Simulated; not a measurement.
# MnSn3: one candidate structure

Aim: relax MnSn3 from this start, Cu3Au (L1_2) type (Pm-3m, No. 221), and see where it ends.

Computed with an electronic-structure code (DFT PBE, scalar-relativistic, plane waves, PAW, unless a step's input says otherwise).

### 1 Starting point

Symmetry: Pm-3m, No. 221, cubic system. Conventional cell: a = 4.450 Å, b = 4.450 Å, c = 4.450 Å, α = 90.00°, β = 90.00°, γ = 90.00°. Mn (site symmetry m-3m) has 12 Sn at 3.15 Å as nearest neighbours. Around Sn (site symmetry 4/mmm) lie 4 Mn at 3.15 Å and 8 Sn at 3.15 Å.

Structure file:

```
Mn Sn
1.0
     4.45034    0.00000    0.00000
     0.00000    4.45034    0.00000
     0.00000    0.00000    4.45034
Mn Sn
1 3
Direct
  0.00000 0.00000 0.00000
  0.00000 0.50000 0.50000
  0.50000 0.00000 0.50000
  0.50000 0.50000 0.00000
```

### 2 Quick check of gap, pressure and forces

File input.yaml:

```yaml
crystal:
  lattice:
    - [4.4503436318, 0.0, 0.0]
    - [0.0, 4.4503436318, 0.0]
    - [0.0, 0.0, 4.4503436318]
  atoms:
    - { symbol: Mn, position: [0.0, 0.0, 0.0], spin: 4.0 }
    - { symbol: Sn, position: [0.0, 0.5, 0.5] }
    - { symbol: Sn, position: [0.5, 0.0, 0.5] }
    - { symbol: Sn, position: [0.5, 0.5, 0.0] }
basis:
  ecutwfc: 420
kpoints:
  mp_grid: { grid: [4, 4, 4] }
hamiltonian:
  xc: pbe
scf:
  occupations: { method: gaussian, width: 0.1 }
  lower_state_search: "off"
output:
  forces: true
  stress: true
  eigenvalues: true
  populations: true
magnetization:
  spin_polarized: true
```

Command:

```bash
$ dft run input.yaml --threads 1 --pin off --max-ram 2560MiB --backend cpu --events-out ev --progress --plain --runs-dir out
```

What it wrote (excerpt; [...] marks lines left out):

```text
[...]
SCF converged after 10 iterations
Magnetization: 4.2614 μB (30.6307 up, 26.3693 down)
Absolute magnetization: 4.5175 μB (∫|ρ↑−ρ↓|, with the PAW one-centre terms)
Spin contamination: 0.2219 ħ² per cell (⟨S²⟩ above its minimum at these occupations)
Per-site moments (μB) at R_I (Å): [(4.105243286551521, 1.298083116270661), (0.007968839182349747, 1.298083116270661), (0.00796883918234992, 1.298083116270661), (0.007968839182349917, 1.298083116270661)]
Free energy (F): -21970.252047 eV
[...]
E sigma→0 (E₀):  -21970.245518 eV
Entropy (-TS):   -0.013058 eV (-3.264 meV/atom)
Fermi energy:    13.121559 eV
[...]
--- Forces (eV/Å), atoms counted from 1 ---
  atom   1  Mn     0.00000000    -0.00000000     0.00000000
  atom   2  Sn     0.00000000    -0.00000000    -0.00000000
  atom   3  Sn     0.00000000    -0.00000000    -0.00000000
  atom   4  Sn     0.00000000     0.00000000    -0.00000000
[...]
--- Stress (GPa, compression-positive) ---
        6.379817       0.000000       0.000000
        0.000000       6.379817       0.000000
        0.000000       0.000000       6.379817
  P = ⅓ Tr σ = 6.3798 GPa (63.798 kbar)
--- Band table (eV; the first three rows and the last of 20) ---
[...]
--- Löwdin populations: 4 sites ---
  site symbol       q [e]    m [muB]
     0     Mn     14.2655     4.2243
     1     Sn     14.1583    -0.0024
     2     Sn     14.1583    -0.0024
     3     Sn     14.1583    -0.0024
  spilling = 0.004554 (of n_electrons = 57.000000)
```

Wall time 7.6 s (1 thread of Intel Xeon Platinum 8259CL at 2.50GHz (Skylake/Cascade Lake), shared host); peak memory 0.43 GiB.

Site by site:

| atom | moment in the atom's sphere (μB) | Löwdin electrons |
| --- | --- | --- |
| Mn1 | 4.11 | 14.27 |
| Sn2 | 0.01 | 14.16 |
| Sn3 | 0.01 | 14.16 |
| Sn4 | 0.01 | 14.16 |

The Löwdin counts miss 0.26 of the 57 electrons, which the atomic orbitals do not span, so they are no charges.

From the probe: pressure 6.4 GPa, largest force 0.00 eV/Å, gap on this mesh none (metal). Stress or forces are large, so a loose relaxation on a coarse mesh comes first.

### 3 Coarse relaxation

Edit input.yaml of step 2 so:

```diff
@@ -6,3 +6,3 @@
   atoms:
-    - { symbol: Mn, position: [0.0, 0.0, 0.0], spin: 4.0 }
+    - { symbol: Mn, position: [0.0, 0.0, 0.0], spin: 4.52 }
     - { symbol: Sn, position: [0.0, 0.5, 0.5] }
@@ -26 +26,6 @@
   spin_polarized: true
+relax:
+  adjacent_minimum: "off"
+  f_tol: 0.04
+  max_steps: 70
+  cell: { stress_tol: 0.4 }
```

Command:

```bash
$ dft run input.yaml --threads 1 --pin off --max-ram 2560MiB --backend cpu --events-out ev --progress --plain --runs-dir out
```

What it wrote:

```text
Warning: RAYON_NUM_THREADS=1 ignored (pool sized by the plan → 1); use --threads N
Engine: dft, x86_64-unknown-linux-gnu
Pseudopotentials: kind: paw
Pseudopotential: Mn, paw, valence charge 15, recommended cutoff 420 eV (normal), Mn.paw
Pseudopotential: Sn, paw, valence charge 14, recommended cutoff 420 eV (normal), Sn.paw
Functional definition: PBE
  parameter kappa = 0.804
  parameter beta = 0.06672455060314922
  exchange = pbe_x(kappa = kappa, mu = beta*pi^2/3)
  correlation = pbe_c(beta = beta)
Crystal: 4 atoms, lattice volume = 88.142 Å³
Basis set: ecut = 420 eV, 1743 PW (Γ), exchange–correlation on 60×60×60 points (8 copies of the dense FFT grid, shifted against one another)
Bands: 37, of which v1, the nominal top of the filled ones, is band 29 counted from 1 (28 counted from 0)
Symmetry: 48 space group operations
Space group: Pm-3m (ITA 221), of the structure as read, at distance tolerance 4.5e-5 Å
Magnetic group: BNS 221.92 (UNI 1594), of the structure as read, at distance tolerance 4.5e-5 Å
k-points: 10 of 64
Non-local potential: Mn, projectors of the file, l = 0: 3, l = 1: 2, l = 2: 3, l = 3: 1
Non-local potential: Sn, projectors of the file, l = 0: 2, l = 1: 2, l = 2: 2, l = 3: 2
PAW form: soft (Blöchl's): semilocal exchange-correlation on the pseudo side does not see the compensation charge
PAW one-centre angular grid: Mn, 590 points (default); XC on 64 Gauss nodes
PAW one-centre angular grid: Sn, 590 points (default); XC on 64 Gauss nodes
Initial density: superposition of atomic densities (chi_scale 0.1, normalization cell)
Starting moments: Σ|m| = 4.52 μB on 1 of 4 sites
Initial wavefunctions: pseudopotential atomic-orbital guess
Functional: x = pbe(κ = 0.804, μ = 0.2195149727645171), c = pbe(β = 0.06672455060314922)
SCF iter   1: F=—  HF=-21970.655132 eV  |F-HF|=—  |Δ(HF+E_count)|=         —  Δρ=5.59e-2 (↑1.35e-2 ↓5.59e-2)  dr2=4.91e0  dr2_m=4.29e-1  M=3.651 μB ∫|m|=3.921 μB  β_m=0.30  ethr=3.10e-3  ⟨swp⟩=6.9  Hψ=3048  notcnv=0  defer=1
preconditioner: auto → Kerker (q_TF=auto, 2.537 Å⁻¹)  [metal: Δε(μ)=0.053 eV  Ē_g=17.260 eV  σ=0.100 eV  W_gap=0.28  n_scr=26 (ndim 8)  ℏωp=27.7 eV  f_vac=0.000  D(μ)=3.39/eV (n_scr^D=26)]
spin=Collinear: Kerker preconditioning applied to the charge; magnetization (m = ρ↑ − ρ↓) channel mixes plain (no charge-response kernel on spin).
SCF iter   2: F=—  HF=-21970.292019 eV  |F-HF|=—  |Δ(HF+E_count)|=   3.63e-1  Δρ=1.81e-2 (↑1.81e-2 ↓6.27e-3)  dr2=2.47e-1  dr2_m=7.10e-2  M=4.362 μB ∫|m|=4.524 μB  β_m=0.30  ethr=3.10e-3  ⟨swp⟩=2.5  Hψ=1459  notcnv=0  defer=30
Mixer restart at iter 2: flushing history
preconditioner: auto → Resta (q_TF=auto, 2.537 Å⁻¹)  ε∞=3.5  [insulator: Δε(μ)=0.148 eV  Ē_g=17.590 eV  σ=0.100 eV  W_gap=0.57  n_scr=26 (ndim 8)  ℏωp=27.7 eV  f_vac=0.000  D(μ)=2.24/eV (n_scr^D=18)  ε∞_Penn≈3.5]
spin=Collinear: Resta preconditioning applied to the charge; magnetization (m = ρ↑ − ρ↓) channel mixes plain (no charge-response kernel on spin).
spin-set hold released at iteration 2 (the charge has settled, or the pull on large starting moments outlasts its swing): the magnetisation degrees of freedom join the quasi-Newton model from the next iteration; the mixer history was flushed
SCF iter   3: F=—  HF=-21970.257337 eV  |F-HF|=—  |Δ(HF+E_count)|=   3.47e-2  Δρ=1.16e-2 (↑6.20e-3 ↓1.16e-2)  dr2=1.28e-1  dr2_m=4.97e-2  M=4.217 μB ∫|m|=4.429 μB  β_m=0.35  ethr=4.34e-4  ⟨swp⟩=2.1  Hψ=1367  notcnv=0  defer=34
SCF iter   4: F=—  HF=-21970.250870 eV  |F-HF|=—  |Δ(HF+E_count)|=   6.47e-3  Δρ=7.11e-3 (↑7.11e-3 ↓3.95e-3)  dr2=3.49e-2  dr2_m=1.57e-2  M=4.298 μB ∫|m|=4.503 μB  β_m=0.47  ethr=2.25e-4  ⟨swp⟩=1.9  Hψ=896  notcnv=0  defer=37
SCF iter   5: F=—  HF=-21970.251833 eV  |F-HF|=—  |Δ(HF+E_count)|=   9.64e-4  Δρ=1.04e-3 (↑1.04e-3 ↓8.47e-4)  dr2=2.31e-3  dr2_m=2.07e-4  M=4.272 μB ∫|m|=4.513 μB  β_m=0.67  ethr=6.12e-5  ⟨swp⟩=2.2  Hψ=1468  notcnv=0  defer=37
SCF iter   6: F=—  HF=-21970.252040 eV  |F-HF|=—  |Δ(HF+E_count)|=   2.06e-4  Δρ=2.25e-4 (↑1.54e-4 ↓2.25e-4)  dr2=1.05e-4  dr2_m=3.71e-6  M=4.264 μB ∫|m|=4.517 μB  β_m=0.66  ethr=4.05e-6  ⟨swp⟩=2.2  Hψ=974  notcnv=0  defer=37
SCF iter   7: F=—  HF=-21970.252043 eV  |F-HF|=—  |Δ(HF+E_count)|=   3.24e-6  Δρ=6.61e-5 (↑5.55e-5 ↓6.61e-5)  dr2=1.01e-5  dr2_m=5.85e-7  M=4.261 μB ∫|m|=4.516 μB  β_m=0.83  ethr=1.84e-7  ⟨swp⟩=2.0  Hψ=1090  notcnv=0  defer=37
SCF iter   8: F=—  HF=-21970.252046 eV  |F-HF|=—  |Δ(HF+E_count)|=   3.39e-6  Δρ=1.25e-5 (↑1.02e-5 ↓1.25e-5)  dr2=2.23e-7  dr2_m=4.89e-8  M=4.261 μB ∫|m|=4.517 μB  β_m=0.87  ethr=1.77e-8  ⟨swp⟩=2.0  Hψ=900  notcnv=0  defer=37
SCF iter   9: F=—  HF=-21970.252047 eV  |F-HF|=—  |Δ(HF+E_count)|=   1.94e-7  Δρ=7.62e-6 (↑2.83e-6 ↓7.62e-6)  dr2=1.06e-7  dr2_m=7.53e-9  M=4.261 μB ∫|m|=4.517 μB  β_m=0.93  ethr=1.75e-10  ⟨swp⟩=9.4  Hψ=3075  notcnv=0
iter 10 did not close the SCF: its close was put off until two iterations running show no level that it waits for move by more than its bar (scf_convergence_deferred on its scf_iter line)
SCF iter  10: F=-21970.252047 eV  HF=-21970.252047 eV  |F-HF|=7.02e-10  |Δ(HF+E_count)|=  7.93e-10  Δρ=1.59e-6 (↑4.42e-7 ↓1.59e-6)  dr2=2.40e-9  dr2_m=6.21e-10  M=4.261 μB ∫|m|=4.517 μB  β_m=0.97  ethr=1.75e-10  ⟨swp⟩=3.6  Hψ=1724  notcnv=0
SCF iter  11: F=-21970.252047 eV  HF=-21970.252047 eV  |F-HF|=7.64e-11  |Δ(HF+E_count)|=  8.37e-10  Δρ=3.53e-7 (↑7.73e-8 ↓3.53e-7)  dr2=1.40e-10  dr2_m=2.47e-11  M=4.261 μB ∫|m|=4.517 μB  ethr=4.21e-12  ⟨swp⟩=1.0  Hψ=1667  notcnv=0
SCF 1 converged in 11 iterations: F = -21970.252047 eV  dr2 = 1.40e-10
relax step   1: F+E_penalty+E_count = -21970.25204653 eV  Δ(F+E_penalty+E_count) = +0.000e0 eV  max|allowed force component| = 4.339e-29 eV/Å  Δτ_max = 0.0000 Å  P = +6.380 GPa  Ω = 88.142 Å³  (11 SCF iters, dr2 threshold 1.00e-7 eV, accepted)
[... 21 lines left out ...]
relax step   2: F+E_penalty+E_count = -21970.36091359 eV  Δ(F+E_penalty+E_count) = -1.089e-1 eV  max|allowed force component| = 1.803e-29 eV/Å  Δτ_max = 0.0000 Å  P = -2.525 GPa  Ω = 101.671 Å³  energy of the carried Pulay correction = -3.806e-3 eV  (9 SCF iters, dr2 threshold 4.00e-7 eV, accepted)
[... 11 lines left out ...]
relax step   3: F+E_penalty+E_count = -21970.40290061 eV  Δ(F+E_penalty+E_count) = -4.199e-2 eV  max|allowed force component| = 1.737e-29 eV/Å  Δτ_max = 0.0000 Å  P = -0.469 GPa  Ω = 97.431 Å³  energy of the carried Pulay correction = -2.673e-3 eV  (6 SCF iters, dr2 threshold 4.00e-7 eV, accepted)
[... 11 lines left out ...]
relax step   4: F+E_penalty+E_count = -21970.40433527 eV  Δ(F+E_penalty+E_count) = -1.435e-3 eV  max|allowed force component| = 2.373e-29 eV/Å  Δτ_max = 0.0000 Å  P = -0.025 GPa  Ω = 96.647 Å³  energy of the carried Pulay correction = -2.458e-3 eV  (5 SCF iters, dr2 threshold 4.00e-7 eV, accepted)
[... 12 lines left out ...]
relax step   5: F+E_penalty+E_count = -21970.40661509 eV  Δ(F+E_penalty+E_count) = -2.280e-3 eV  max|allowed force component| = 1.819e-29 eV/Å  Δτ_max = 0.0000 Å  P = -0.030 GPa  Ω = 96.647 Å³  stress off target by 2.99e-2 GPa  SCF on the basis re-selected at this cell (its energy is not comparable with the rows above)  (6 SCF iters)
basis re-selected at this cell: Δ(F+E_penalty+E_count) = -2.280e-3 eV, ΔP = -0.005 GPa vs the last step (what re-selecting the basis moved, of the pressure what is left beyond the Pulay correction that the steps carried, after the strain that the cell walked since its last selection, with what the two solves' SCF thresholds leave and, on support functions, any second-order correction that the steps lacked; it is no measure of the basis error at this ecutwfc). The dense FFT grid was sized anew with the basis: this SCF ran on 32×32×32 points, the steps before it on 30×30×30, so part of this shift can come from that change (see relax.cell in the input reference). This SCF's stress stands 2.99e-2 GPa from its target on what of the cell is left free (relax.cell.stress_tol is 4.00e-1 GPa) and its largest allowed force component is 1.82e-29 eV/Å (relax.f_tol is 4.00e-2 eV/Å): within both
SCF converged after 6 iterations
Magnetization: 4.3255 μB (30.6627 up, 26.3373 down)
Absolute magnetization: 4.6478 μB (∫|ρ↑−ρ↓|, with the PAW one-centre terms)
Spin contamination: 0.2484 ħ² per cell (⟨S²⟩ above its minimum at these occupations)
Per-site moments (μB) at R_I (Å): [(4.246108928385845, 1.3385605314629898), (-0.007087956378441408, 1.3385605314629898), (-0.007087956378441564, 1.3385605314629898), (-0.007087956378442547, 1.3385605314629898)]
Free energy (F): -21970.406615 eV
Harris-Foulkes:  -21970.406615 eV  (|F-HF|=4.73e-10)
Internal energy: -21970.394620 eV  (E = F + TS)
E sigma→0 (E₀):  -21970.400618 eV
Entropy (-TS):   -0.011995 eV (-2.999 meV/atom)
Fermi energy:    11.690491 eV
--- Per-component energies (eV) ---
  E_band       = -509.168446
  E_kinetic    = 858.704869
  E_local      = -4610.714201  (includes V_loc(G=0)·N_el)
  E_nonlocal   = 154.488252
  E_hartree    = 2445.367611
  E_xc         = -1259.025064
  E_vxc        = -430.244068  (∫ρ·V_xc dr)
  E_paw        = -13713.928178  (= ΣΔE_a)
  E_vpaw       = -1372.139642  (= ΣTr[D̂ρ^β])
  E_aug_tail   = -0.000011  (compensation charges beyond the density's cutoff)
  E_ewald      = -5845.287898
  E_smearing   = -0.011995  (= −TS)
  E_closure    = -0.000000  (closes the sum)
  Σ components = -21970.406615   (vs F -21970.406615, Δ=0.00e0)
--- Forces (eV/Å), atoms counted from 1 ---
  atom   1  Mn     0.00000000     0.00000000    -0.00000000
  atom   2  Sn     0.00000000    -0.00000000     0.00000000
  atom   3  Sn     0.00000000     0.00000000    -0.00000000
  atom   4  Sn     0.00000000     0.00000000    -0.00000000
  max |Σ_I F_I| component: 2.82e-29 eV/Å
--- Stress (GPa, compression-positive) ---
       -0.029902       0.000000      -0.000000
        0.000000      -0.029902      -0.000000
       -0.000000      -0.000000      -0.029902
  P = ⅓ Tr σ = -0.0299 GPa (-0.299 kbar)
--- Band table (eV; the first three rows and the last of 20) ---
  k-point 0 ↑: bands = ["-70.0846", "-38.8387", "-38.8387", "-38.8387", "-10.0524", "-10.0524", "-10.0524", "-10.0352", "-9.9245", "-9.9245", "-9.8482", "-9.8482", "-9.8482", "-9.8246", "-9.8246", "-9.7400", "-9.7286", "-9.7286", "-9.7286", "0.4899", "6.6675", "6.6675", "8.3197", "8.3197", "8.3197", "8.6743", "8.6743", "8.6743", "9.2991", "9.2991", "11.2211", "14.2788", "14.2788", "14.2788", "15.6128", "15.6128", "15.6128"]
[... 3 lines left out ...]
--- Relaxed structure (4 steps of the walk, 4 accepted, 1 SCFs on fresh bases) ---
  F+E_penalty+E_count = -21970.40661509 eV   max|allowed force component| = 1.819e-29 eV/Å   (the final SCF, on the basis selected at the relaxed cell)
  cell:  # Å, volume = 96.6467 Å³
    - [4.589116260975269, 1.1515456125815347e-33, -2.2469182684517757e-34]
    - [1.1515456125815347e-33, 4.589116260975269, -2.5679065925163148e-34]
    - [-2.2469182684517757e-34, -2.5679065925163148e-34, 4.589116260975268]
  atoms:
    - { symbol: Mn, position: [-7.043617055636783e-39, 1.100564841753871e-40, -4.40226060314278e-40] }
    - { symbol: Sn, position: [3.0815824283699436e-39, 0.5, 0.5] }
    - { symbol: Sn, position: [0.5, -1.650847711346708e-39, 0.5] }
    - { symbol: Sn, position: [0.5, 0.5, 1.3206781842201821e-39] }
--- Löwdin populations: 4 sites ---
  site symbol       q [e]    m [muB]
     0     Mn     14.2239     4.3544
     1     Sn     14.1766    -0.0238
     2     Sn     14.1766    -0.0238
     3     Sn     14.1766    -0.0238
  spilling = 0.004322 (of n_electrons = 57.000000)
```

Wall time 35 s (1 thread of Intel Xeon Platinum 8259CL at 2.50GHz (Skylake/Cascade Lake), shared host); peak memory 0.47 GiB.

Step by step:

```csv
step,energy from step 1 (eV/cell),largest force component (eV/Å),pressure (GPa),volume (Å³)
1,0.0000,0.0000,6.38,88.14
2,-0.1089,0.0000,-2.53,101.67
3,-0.1509,0.0000,-0.47,97.43
4,-0.1523,0.0000,-0.03,96.65
5,-0.1546,0.0000,-0.03,96.65
```

Step 1 is the start. Step 5 repeats the geometry before it on a plane-wave basis chosen anew for that cell, so its energy need not be comparable with the rows above.

|  | before | after | change |
| --- | --- | --- | --- |
| a (Å) | 4.450 | 4.589 | +3.1 % |
| b (Å) | 4.450 | 4.589 | +3.1 % |
| c (Å) | 4.450 | 4.589 | +3.1 % |
| volume (Å³/atom) | 22.04 | 24.16 | +9.6 % |
| shortest distance (Å) | 3.147 | 3.245 | +3.1 % |
| space group (0.01 Å) | Pm-3m | Pm-3m | same |

Forces and stress were held to the start's 48 operations: a distortion of lower symmetry was not tested.

Per atom:

| atom | moment in the atom's sphere (μB) | Löwdin electrons |
| --- | --- | --- |
| Mn1 | 4.25 | 14.22 |
| Sn2 | -0.01 | 14.18 |
| Sn3 | -0.01 | 14.18 |
| Sn4 | -0.01 | 14.18 |

The Löwdin counts miss 0.25 of the 57 electrons, which the atomic orbitals do not span, so they are no charges.

(Continued in part 2 of 2.)
